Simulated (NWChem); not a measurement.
Species: pyrazole (C3H4N2); SMILES c1cc[nH]n1

All runs: NWChem. Structure relaxed at the PBE0/def2-SVP level. Level: PBE0/def2-SVP with SMD (1 M gas to 1 M solution), gas-phase geometry.

For solvent water:

```yaml
solvation free energy (kcal/mol): -6.2
cavity-dispersion-structure term (kcal/mol): 2.2
dipole in solution (D): 3.11
```

### Question
Estimate the same quantities for solvent toluene.

### Answer
| Item | Value |
|---|---|
| solvation free energy (kcal/mol) | -5.1 |
| cavity-dispersion-structure term (kcal/mol) | -0.5 |
| dipole in solution (D) | 2.72 |
